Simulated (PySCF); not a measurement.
# EuH6O6 (-3): ligand-field states

What do calculations give for the ligand-field states of EuH6O6 (-3)?

Programs: PySCF 2.14.0, with routines of our own; each step states its level. All values are computed. Atoms count from 0.

## 1. The starting structure

13 atoms, charge -3, states of the metal's open shell are computed; geometry from: model geometry, bond lengths from ionic radii.

## 2. Ligand-field states: state-averaged CASSCF in water

What the job is given:

```
{"job": {"kind": "lf", "basis": {"metal": "x2c-TZVPall", "ligand": "x2c-SVPall"}, "nevpt": false, "solvent": "water", "roots": {"7": 7, "5": 140, "3": 113, "1": 123}}, "charge": -3, "metal": "Eu", "open_shell": "f6"}
Eu     0.000000     0.000000     0.000000
O      0.000000     0.000000     2.317000
H      0.800000     0.000000     2.857000
O      0.000000     0.000000    -2.317000
H     -0.800000     0.000000    -2.857000
O      2.317000     0.000000     0.000000
H      2.857000     0.800000     0.000000
O     -2.317000     0.000000     0.000000
H     -2.857000    -0.800000     0.000000
O      0.000000     2.317000     0.000000
H      0.000000     2.857000     0.800000
O     -0.000000    -2.317000     0.000000
H     -0.000000    -2.857000    -0.800000
```

With the program's defaults for keys left out, this is: state-averaged CASSCF of the metal f shell, state-interaction spin-orbit coupling.

On the command line:

```console
$ OMP_NUM_THREADS=1 python lf_run.py task.json out
```

This one command runs all jobs of the session in turn.

The program printed:

```text
basis functions 218, electrons 120, active (6e, 7o)
stage 1: DIIS on the effective Fock matrix, level shift 0.30
cycle   1  E = -11277.4166479812  dE = -1.128e+04  max|g| = 4.781e+00
cycle   2  E = -11282.7772991846  dE = -5.361e+00  max|g| = 4.121e+00
cycle   3  E = -11282.7683608782  dE =  8.938e-03  max|g| = 3.911e+00
cycle   4  E = -11292.5915086486  dE = -9.823e+00  max|g| = 3.212e-01
cycle   5  E = -11292.9356456716  dE = -3.441e-01  max|g| = 1.418e-01
cycle   6  E = -11292.8914007396  dE =  4.424e-02  max|g| = 2.956e-01
cycle   7  E = -11292.9257658021  dE = -3.437e-02  max|g| = 2.900e-01
cycle   8  E = -11292.9962651423  dE = -7.050e-02  max|g| = 7.181e-02
cycle   9  E = -11292.9787118993  dE =  1.755e-02  max|g| = 1.527e-01
cycle  10  E = -11292.9269880736  dE =  5.172e-02  max|g| = 2.436e-01
cycle  11  E = -11292.7957970312  dE =  1.312e-01  max|g| = 4.481e-01
cycle  12  E = -11292.4719515785  dE =  3.238e-01  max|g| = 7.882e-01
cycle  13  E = -11291.9194677084  dE =  5.525e-01  max|g| = 1.229e+00
cycle  14  E = -11291.1665617722  dE =  7.529e-01  max|g| = 1.672e+00
cycle  15  E = -11289.9306990633  dE =  1.236e+00  max|g| = 1.904e+00
stage 2: quasi-Newton rotations from the point of smallest gradient
cycle  17  E = -11293.0113186338  dE = -1.505e-02  max|g| = 2.083e-02
cycle  18  E = -11293.0121032029  dE = -7.846e-04  max|g| = 1.679e-02
cycle  19  E = -11293.0121985127  dE = -9.531e-05  max|g| = 3.760e-03
cycle  20  E = -11293.0122144978  dE = -1.599e-05  max|g| = 7.306e-04
cycle  21  E = -11293.0122156695  dE = -1.172e-06  max|g| = 1.905e-04
cycle  22  E = -11293.0122158529  dE = -1.833e-07  max|g| = 7.631e-05
cycle  23  E = -11293.0122158652  dE = -1.233e-08  max|g| = 2.759e-05
cycle  24  E = -11293.0122158676  dE = -2.454e-09  max|g| = 4.847e-06
converged average energy = -11293.0122158676

 mult deg   label        CASSCF/cm-1   NEVPT2/cm-1
   7   2   7Eg                 0.0
   7   1   7Ag               161.0
   7   2   7Eg               665.4
   7   1   7Ag               839.2
   7   1   7Ag               996.5
   5   1   5Ag             23972.2
   5   2   5Eg             24011.5
   5   2   5Eg             24185.4
   5   1   5Ag             27036.4
   5   2   5Eg             27059.3
   5   2   5Eg             27099.0
   5   2   5Eg             27218.0
   5   1   5Ag             27269.8
   5   2   5Eg             27494.7
   5   1   5Ag             27517.6
   5   2   5Eg             27922.9
   5   1   5Ag             27955.2
   5   2   5Eg             27968.4
   5   1   5Ag             28011.0
   5   1   5Ag             28595.7
   5   1   5Ag             28619.4
   5   2   5Eg             28636.5
   5   2   5Eg             28673.4
   5   1   5Ag             28984.1
   5   2   5Eg             29076.0
   5   1   5Ag             32728.2
   5   2   5Eg             32767.6
   5   1   5Ag             33024.8
   5   2   5Eg             33061.1
   5   2   5Eg             33425.4
   5   2   5Eg             33531.9
   5   1   5Ag             33550.9
   5   1   5Ag             37533.1
   5   1   5Ag             37630.5
   5   2   5Eg             37672.8
   5   2   5Eg             37764.2
   5   1   5Ag             37814.2
   5   2   5Eg             37844.4
   5   1   5Ag             37889.1
   5   2   5Eg             37892.3
   5   1   5Ag             37920.8
   5   1   5Ag             37974.8
   5   2   5Eg             38020.8
   5   2   5Eg             38079.2
   5   1   5Ag             38084.5
   5   1   5Ag             38122.2
   5   2   5Eg             42705.4
   5   1   5Ag             42718.0
   5   2   5Eg             42745.3
   5   1   5Ag             42808.9
   5   1   5Ag             42928.4
   5   1   5Ag             43087.0
   5   2   5Eg             43124.4
   5   2   5Eg             43188.6
   5   1   5Ag             43245.5
   5   2   5Eg             43257.2
   3   1   3Ag             44015.7
   3   2   3Eg             44016.0
   3   2   3Eg             44967.2
   3   2   3Eg             44998.5

spin-orbit levels / cm-1
      0.00  x1  7Eg 0.36 7Eg 0.25 7Ag 0.16
    327.29  x2  7Eg 0.39 7Eg 0.30 7Ag 0.17
    418.13  x1  7Eg 0.35 7Ag 0.22 7Ag 0.17
    865.03  x2  7Eg 0.49 7Ag 0.22 7Eg 0.19
   1066.32  x2  7Eg 0.46 7Eg 0.31 7Ag 0.09
   1146.17  x1  7Ag 0.39 7Ag 0.24 7Eg 0.16
   1819.75  x1  7Eg 0.41 7Eg 0.26 7Ag 0.18
   1912.30  x1  7Eg 0.36 7Eg 0.30 7Ag 0.22
   1918.75  x2  7Eg 0.31 7Eg 0.19 7Ag 0.18
   1986.82  x2  7Eg 0.30 7Eg 0.25 7Ag 0.17
   1990.64  x1  7Eg 0.34 7Eg 0.23 7Ag 0.21
   2711.46  x2  7Eg 0.57 7Eg 0.13 7Ag 0.12
   2754.72  x1  7Ag 0.43 7Eg 0.26 7Eg 0.24
   3036.08  x2  7Eg 0.37 7Ag 0.22 7Eg 0.20
   3071.61  x2  7Eg 0.44 7Eg 0.23 7Ag 0.22
   3074.67  x1  7Ag 0.27 7Ag 0.24 7Ag 0.23
   3091.50  x1  7Ag 0.48 7Eg 0.21 7Ag 0.15
   3897.35  x1  7Eg 0.41 7Eg 0.29 7Ag 0.17
   3920.09  x2  7Eg 0.40 7Eg 0.24 7Ag 0.17
   3980.84  x2  7Eg 0.37 7Eg 0.23 7Ag 0.19
   4022.01  x2  7Eg 0.36 7Eg 0.28 7Ag 0.18
   4022.44  x1  7Ag 0.40 7Ag 0.23 7Eg 0.22
   4250.04  x2  7Eg 0.49 7Ag 0.27 7Eg 0.11
   4273.78  x1  7Eg 0.45 7Ag 0.33 7Ag 0.10
   5054.15  x2  7Eg 0.34 7Eg 0.33 7Ag 0.17
   5055.41  x1  7Eg 0.41 7Eg 0.31 7Ag 0.19
   5110.99  x2  7Eg 0.32 7Eg 0.27 7Ag 0.21
   5153.56  x1  7Eg 0.42 7Eg 0.29 7Ag 0.16
   5384.87  x2  7Eg 0.39 7Ag 0.37 7Eg 0.11
   5387.17  x1  7Eg 0.45 7Ag 0.36 7Ag 0.08
```


In short:

```tsv
quantity	value
spin-orbit constant ζ	1368 cm⁻¹
```

Powder susceptibility:

```tsv
T (K)	χT (cm³ K/mol)	μ(eff)
2	0.012	0.31
5	0.030	0.49
10	0.061	0.70
20	0.122	0.99
30	0.183	1.21
50	0.304	1.56
75	0.457	1.91
100	0.607	2.20
150	0.877	2.65
200	1.090	2.95
250	1.254	3.17
300	1.387	3.33
```

## 3. Ligand-field states: state-averaged CASSCF (axial bond length × 0.9) in water

What the job is given:

```
{"job": {"kind": "lf", "basis": {"metal": "x2c-TZVPall", "ligand": "x2c-SVPall"}, "nevpt": false, "solvent": "water", "roots": {"7": 7, "5": 140, "3": 113, "1": 123}, "reuse": true}, "charge": -3, "metal": "Eu", "open_shell": "f6"}
Eu     0.000000     0.000000     0.000000
O      0.000000     0.000000     2.085300
H      0.800000     0.000000     2.625300
O      0.000000     0.000000    -2.085300
H     -0.800000     0.000000    -2.625300
O      2.317000     0.000000     0.000000
H      2.857000     0.800000     0.000000
O     -2.317000     0.000000     0.000000
H     -2.857000    -0.800000     0.000000
O      0.000000     2.317000     0.000000
H      0.000000     2.857000     0.800000
O     -0.000000    -2.317000     0.000000
H     -0.000000    -2.857000    -0.800000
```

Level: state-averaged CASSCF of the metal f shell, state-interaction spin-orbit coupling.

The program printed:

```text
basis functions 218, electrons 120, active (6e, 7o)
start from the orbitals of the previous structure
stage 1: DIIS on the effective Fock matrix, level shift 0.30
cycle   1  E = -11290.6214205127  dE = -1.129e+04  max|g| = 2.110e+01
cycle   2  E = -11292.7658074019  dE = -2.144e+00  max|g| = 3.957e-01
cycle   3  E = -11292.8581330611  dE = -9.233e-02  max|g| = 2.293e-01
cycle   4  E = -11292.9692668419  dE = -1.111e-01  max|g| = 5.123e-02
cycle   5  E = -11292.9541400446  dE =  1.513e-02  max|g| = 1.065e-01
cycle   6  E = -11292.9664988698  dE = -1.236e-02  max|g| = 6.952e-02
cycle   7  E = -11292.9720712263  dE = -5.572e-03  max|g| = 4.347e-02
cycle   8  E = -11292.9702805679  dE =  1.791e-03  max|g| = 7.456e-02
cycle   9  E = -11292.9677684101  dE =  2.512e-03  max|g| = 8.100e-02
cycle  10  E = -11292.9643385088  dE =  3.430e-03  max|g| = 9.198e-02
cycle  11  E = -11292.9559923773  dE =  8.346e-03  max|g| = 1.060e-01
cycle  12  E = -11292.9393032652  dE =  1.669e-02  max|g| = 1.269e-01
cycle  13  E = -11292.9021086890  dE =  3.719e-02  max|g| = 1.778e-01
cycle  14  E = -11292.8266306800  dE =  7.548e-02  max|g| = 3.016e-01
cycle  15  E = -11292.5688100395  dE =  2.578e-01  max|g| = 5.175e-01
stage 2: quasi-Newton rotations from the point of smallest gradient
cycle  17  E = -11292.9754698829  dE = -3.399e-03  max|g| = 5.548e-03
cycle  18  E = -11292.9756015184  dE = -1.316e-04  max|g| = 2.283e-03
cycle  19  E = -11292.9756130310  dE = -1.151e-05  max|g| = 1.016e-03
cycle  20  E = -11292.9756152621  dE = -2.231e-06  max|g| = 1.608e-04
cycle  21  E = -11292.9756153730  dE = -1.109e-07  max|g| = 1.311e-04
cycle  22  E = -11292.9756154015  dE = -2.843e-08  max|g| = 3.511e-05
cycle  23  E = -11292.9756154037  dE = -2.219e-09  max|g| = 9.008e-06
converged average energy = -11292.9756154037

 mult deg   label        CASSCF/cm-1   NEVPT2/cm-1
   7   1   7Ag                 0.0
   7   1   7Ag               824.3
   7   1   7Ag              1040.2
   7   1   7Ag              1542.6
   7   1   7Ag              1599.2
   7   1   7Ag              1750.6
   7   1   7Ag              1910.2
   5   1   5Ag             24546.5
   5   1   5Ag             24573.5
   5   1   5Ag             24733.7
   5   1   5Ag             24784.8
   5   1   5Ag             24924.1
   5   1   5Ag             27457.4
   5   1   5Ag             27469.7
   5   1   5Ag             27531.6
   5   1   5Ag             27573.9
   5   1   5Ag             27610.0
   5   1   5Ag             27628.7
   5   1   5Ag             27827.0
   5   1   5Ag             27862.0
   5   1   5Ag             28119.0
   5   1   5Ag             28126.2
   5   1   5Ag             28185.3
   5   1   5Ag             28601.7
   5   1   5Ag             28723.7
   5   1   5Ag             28732.9
   5   1   5Ag             28743.9
   5   1   5Ag             28841.0
   5   1   5Ag             28903.7
   5   1   5Ag             29114.2
   5   1   5Ag             29126.8
   5   1   5Ag             29175.4
   5   1   5Ag             29303.1
   5   1   5Ag             29473.0
   5   1   5Ag             29483.8
   5   1   5Ag             29645.3
   5   1   5Ag             29898.1
   5   1   5Ag             29927.4
   5   1   5Ag             33132.6
   5   1   5Ag             33258.4
   5   1   5Ag             33309.2
   5   1   5Ag             33583.5
   5   1   5Ag             33614.6
   5   1   5Ag             33754.0
   5   1   5Ag             34117.1
   5   1   5Ag             34186.4
   5   1   5Ag             34254.3
   5   1   5Ag             34344.0
   5   1   5Ag             34358.2
   5   1   5Ag             37902.9
   5   1   5Ag             37929.8
   5   1   5Ag             38255.0
   5   1   5Ag             38282.9
   5   1   5Ag             38327.0
   5   1   5Ag             38372.2
   5   1   5Ag             38398.4
   5   1   5Ag             38444.0
   5   1   5Ag             38472.7
   5   1   5Ag             38479.4
   5   1   5Ag             38526.1

spin-orbit levels / cm-1
      0.00  x1  7Ag 0.37 7Ag 0.19 7Ag 0.12
    196.76  x1  7Ag 0.42 7Ag 0.28 7Ag 0.06
    270.39  x1  7Ag 0.44 7Ag 0.20 7Ag 0.11
    731.56  x1  7Ag 0.42 7Ag 0.20 7Ag 0.17
    794.05  x1  7Ag 0.26 7Ag 0.20 7Ag 0.14
    845.53  x1  7Ag 0.41 7Ag 0.23 7Ag 0.10
   1119.19  x1  7Ag 0.25 7Ag 0.19 7Ag 0.15
   1367.04  x1  7Ag 0.34 7Ag 0.13 7Ag 0.13
   1415.25  x1  7Ag 0.35 7Ag 0.16 7Ag 0.13
   1710.59  x1  7Ag 0.58 7Ag 0.12 7Ag 0.09
   1762.52  x1  7Ag 0.55 7Ag 0.11 7Ag 0.09
   1994.74  x1  7Ag 0.23 7Ag 0.23 7Ag 0.16
   2133.58  x1  7Ag 0.20 7Ag 0.17 7Ag 0.16
   2189.20  x1  7Ag 0.19 7Ag 0.18 7Ag 0.18
   2232.59  x1  7Ag 0.24 7Ag 0.18 7Ag 0.15
   2290.03  x1  7Ag 0.26 7Ag 0.25 7Ag 0.15
   2855.14  x1  7Ag 0.20 7Ag 0.19 7Ag 0.18
   2867.64  x1  7Ag 0.26 7Ag 0.19 7Ag 0.15
   2917.68  x1  7Ag 0.28 7Ag 0.26 7Ag 0.17
   3134.23  x1  7Ag 0.29 7Ag 0.16 7Ag 0.12
   3153.45  x1  7Ag 0.21 7Ag 0.20 7Ag 0.16
   3165.01  x1  7Ag 0.18 7Ag 0.17 7Ag 0.16
   3243.61  x1  7Ag 0.28 7Ag 0.25 7Ag 0.13
   3355.57  x1  7Ag 0.24 7Ag 0.17 7Ag 0.16
   3369.69  x1  7Ag 0.24 7Ag 0.20 7Ag 0.19
   3851.55  x1  7Ag 0.33 7Ag 0.23 7Ag 0.21
   3986.71  x1  7Ag 0.32 7Ag 0.14 7Ag 0.14
   4038.24  x1  7Ag 0.24 7Ag 0.19 7Ag 0.19
   4073.72  x1  7Ag 0.22 7Ag 0.17 7Ag 0.17
   4152.07  x1  7Ag 0.36 7Ag 0.13 7Ag 0.13
```


Warnings kept with the result: spin Hamiltonian not valid, low-lying orbital states.

In short:

```tsv
quantity	value
spin-orbit constant ζ	1364 cm⁻¹
```

Powder susceptibility:

```tsv
T (K)	χT (cm³ K/mol)	μ(eff)
2	0.019	0.39
20	0.193	1.24
100	0.905	2.69
300	1.620	3.60
```

## 4. Ligand-field states: state-averaged CASSCF (axial bond length × 0.95) in water

Settings changed since step 3:

```diff
@@ -2,6 +2,6 @@
 Eu     0.000000     0.000000     0.000000
-O      0.000000     0.000000     2.085300
-H      0.800000     0.000000     2.625300
-O      0.000000     0.000000    -2.085300
-H     -0.800000     0.000000    -2.625300
+O      0.000000     0.000000     2.201200
+H      0.800000     0.000000     2.741200
+O      0.000000     0.000000    -2.201200
+H     -0.800000     0.000000    -2.741200
 O      2.317000     0.000000     0.000000
```

Level: state-averaged CASSCF of the metal f shell, state-interaction spin-orbit coupling.

The program printed:

```text
basis functions 218, electrons 120, active (6e, 7o)
start from the orbitals of the previous structure
stage 1: DIIS on the effective Fock matrix, level shift 0.30
cycle   1  E = -11292.1757168622  dE = -1.129e+04  max|g| = 1.331e+01
cycle   2  E = -11292.9628017066  dE = -7.871e-01  max|g| = 2.114e-01
cycle   3  E = -11292.9928208985  dE = -3.002e-02  max|g| = 7.583e-02
cycle   4  E = -11292.9637925664  dE =  2.903e-02  max|g| = 2.508e-01
cycle   5  E = -11292.9746011130  dE = -1.081e-02  max|g| = 2.220e-01
cycle   6  E = -11292.9840322403  dE = -9.431e-03  max|g| = 1.078e-01
cycle   7  E = -11292.9944194729  dE = -1.039e-02  max|g| = 6.529e-02
cycle   8  E = -11292.9918668115  dE =  2.553e-03  max|g| = 6.863e-02
cycle   9  E = -11292.9829453497  dE =  8.921e-03  max|g| = 1.065e-01
cycle  10  E = -11292.9587516263  dE =  2.419e-02  max|g| = 1.697e-01
cycle  11  E = -11292.9005238560  dE =  5.823e-02  max|g| = 3.369e-01
cycle  12  E = -11292.7685395967  dE =  1.320e-01  max|g| = 6.055e-01
cycle  13  E = -11292.4373621233  dE =  3.312e-01  max|g| = 1.058e+00
cycle  14  E = -11291.8434270853  dE =  5.939e-01  max|g| = 1.495e+00
cycle  15  E = -11290.8449822304  dE =  9.984e-01  max|g| = 2.043e+00
stage 2: quasi-Newton rotations from the point of smallest gradient
cycle  17  E = -11293.0019585925  dE = -7.539e-03  max|g| = 9.454e-03
cycle  18  E = -11293.0022399573  dE = -2.814e-04  max|g| = 9.319e-03
cycle  19  E = -11293.0022745579  dE = -3.460e-05  max|g| = 2.987e-03
cycle  20  E = -11293.0022793448  dE = -4.787e-06  max|g| = 1.563e-04
cycle  21  E = -11293.0022794483  dE = -1.034e-07  max|g| = 5.179e-05
cycle  22  E = -11293.0022794648  dE = -1.657e-08  max|g| = 3.400e-05
cycle  23  E = -11293.0022794667  dE = -1.886e-09  max|g| = 7.219e-06
converged average energy = -11293.0022794667

 mult deg   label        CASSCF/cm-1   NEVPT2/cm-1
   7   1   7Ag                 0.0
   7   1   7Ag               367.9
   7   1   7Ag               490.0
   7   1   7Ag              1000.5
   7   1   7Ag              1023.4
   7   1   7Ag              1190.5
   7   1   7Ag              1352.6
   5   1   5Ag             24204.6
   5   1   5Ag             24234.4
   5   1   5Ag             24299.5
   5   1   5Ag             24423.5
   5   1   5Ag             24483.8
   5   1   5Ag             27219.1
   5   1   5Ag             27235.1
   5   1   5Ag             27275.6
   5   1   5Ag             27289.0
   5   1   5Ag             27308.7
   5   1   5Ag             27386.7
   5   1   5Ag             27467.6
   5   1   5Ag             27506.6
   5   1   5Ag             27741.4
   5   1   5Ag             27744.3
   5   1   5Ag             27779.1
   5   1   5Ag             28200.4
   5   1   5Ag             28241.0
   5   1   5Ag             28257.7
   5   1   5Ag             28270.4
   5   1   5Ag             28305.4
   5   1   5Ag             28346.8
   5   1   5Ag             28801.6
   5   1   5Ag             28816.1
   5   1   5Ag             28839.2
   5   1   5Ag             28912.1
   5   1   5Ag             28974.4
   5   1   5Ag             28988.7
   5   1   5Ag             29254.3
   5   1   5Ag             29382.2
   5   1   5Ag             29407.7
   5   1   5Ag             32904.5
   5   1   5Ag             32963.4
   5   1   5Ag             32985.0
   5   1   5Ag             33253.0
   5   1   5Ag             33279.7
   5   1   5Ag             33331.5
   5   1   5Ag             33695.3
   5   1   5Ag             33725.5
   5   1   5Ag             33814.4
   5   1   5Ag             33845.9
   5   1   5Ag             33861.7
   5   1   5Ag             37703.7
   5   1   5Ag             37760.4
   5   1   5Ag             37903.9
   5   1   5Ag             37945.6
   5   1   5Ag             37949.4
   5   1   5Ag             38037.4
   5   1   5Ag             38057.1
   5   1   5Ag             38080.8
   5   1   5Ag             38093.1
   5   1   5Ag             38121.0
   5   1   5Ag             38141.1

spin-orbit levels / cm-1
      0.00  x1  7Ag 0.26 7Ag 0.16 7Ag 0.15
    259.73  x1  7Ag 0.34 7Ag 0.21 7Ag 0.13
    312.97  x1  7Ag 0.34 7Ag 0.18 7Ag 0.17
    535.76  x1  7Ag 0.23 7Ag 0.20 7Ag 0.19
    806.33  x1  7Ag 0.36 7Ag 0.21 7Ag 0.20
    937.31  x1  7Ag 0.24 7Ag 0.21 7Ag 0.20
    955.36  x1  7Ag 0.46 7Ag 0.10 7Ag 0.10
   1173.28  x1  7Ag 0.38 7Ag 0.19 7Ag 0.12
   1225.68  x1  7Ag 0.37 7Ag 0.20 7Ag 0.13
   1825.90  x1  7Ag 0.38 7Ag 0.14 7Ag 0.12
   1860.05  x1  7Ag 0.31 7Ag 0.19 7Ag 0.11
   1867.46  x1  7Ag 0.29 7Ag 0.15 7Ag 0.12
   1997.46  x1  7Ag 0.18 7Ag 0.17 7Ag 0.15
   2037.08  x1  7Ag 0.18 7Ag 0.17 7Ag 0.16
   2055.96  x1  7Ag 0.21 7Ag 0.16 7Ag 0.15
   2068.23  x1  7Ag 0.23 7Ag 0.16 7Ag 0.16
   2730.91  x1  7Ag 0.26 7Ag 0.16 7Ag 0.16
   2735.96  x1  7Ag 0.30 7Ag 0.18 7Ag 0.17
   2783.25  x1  7Ag 0.32 7Ag 0.21 7Ag 0.15
   3056.09  x1  7Ag 0.21 7Ag 0.17 7Ag 0.16
   3062.24  x1  7Ag 0.22 7Ag 0.20 7Ag 0.20
   3078.61  x1  7Ag 0.21 7Ag 0.18 7Ag 0.17
   3107.98  x1  7Ag 0.26 7Ag 0.17 7Ag 0.17
   3164.22  x1  7Ag 0.28 7Ag 0.17 7Ag 0.15
   3173.53  x1  7Ag 0.28 7Ag 0.20 7Ag 0.16
   3873.94  x1  7Ag 0.36 7Ag 0.19 7Ag 0.17
   3910.27  x1  7Ag 0.20 7Ag 0.18 7Ag 0.16
   3948.51  x1  7Ag 0.21 7Ag 0.21 7Ag 0.16
   3966.76  x1  7Ag 0.20 7Ag 0.18 7Ag 0.17
   4030.31  x1  7Ag 0.23 7Ag 0.18 7Ag 0.17
```


Warnings kept with the result: spin Hamiltonian not valid, low-lying orbital states.

In short:

```tsv
quantity	value
spin-orbit constant ζ	1366 cm⁻¹
```

Powder susceptibility:

```tsv
T (K)	χT (cm³ K/mol)	μ(eff)
2	0.014	0.33
20	0.139	1.06
100	0.685	2.34
300	1.446	3.40
```

(Continued in part 2 of 2.)

Cost: 5 timed runs behind this (inputs of 13 atoms) needed 47 to 60 s of wall time each (median 53 s), on one thread of Arm Neoverse V1. The hosts were shared with other jobs.
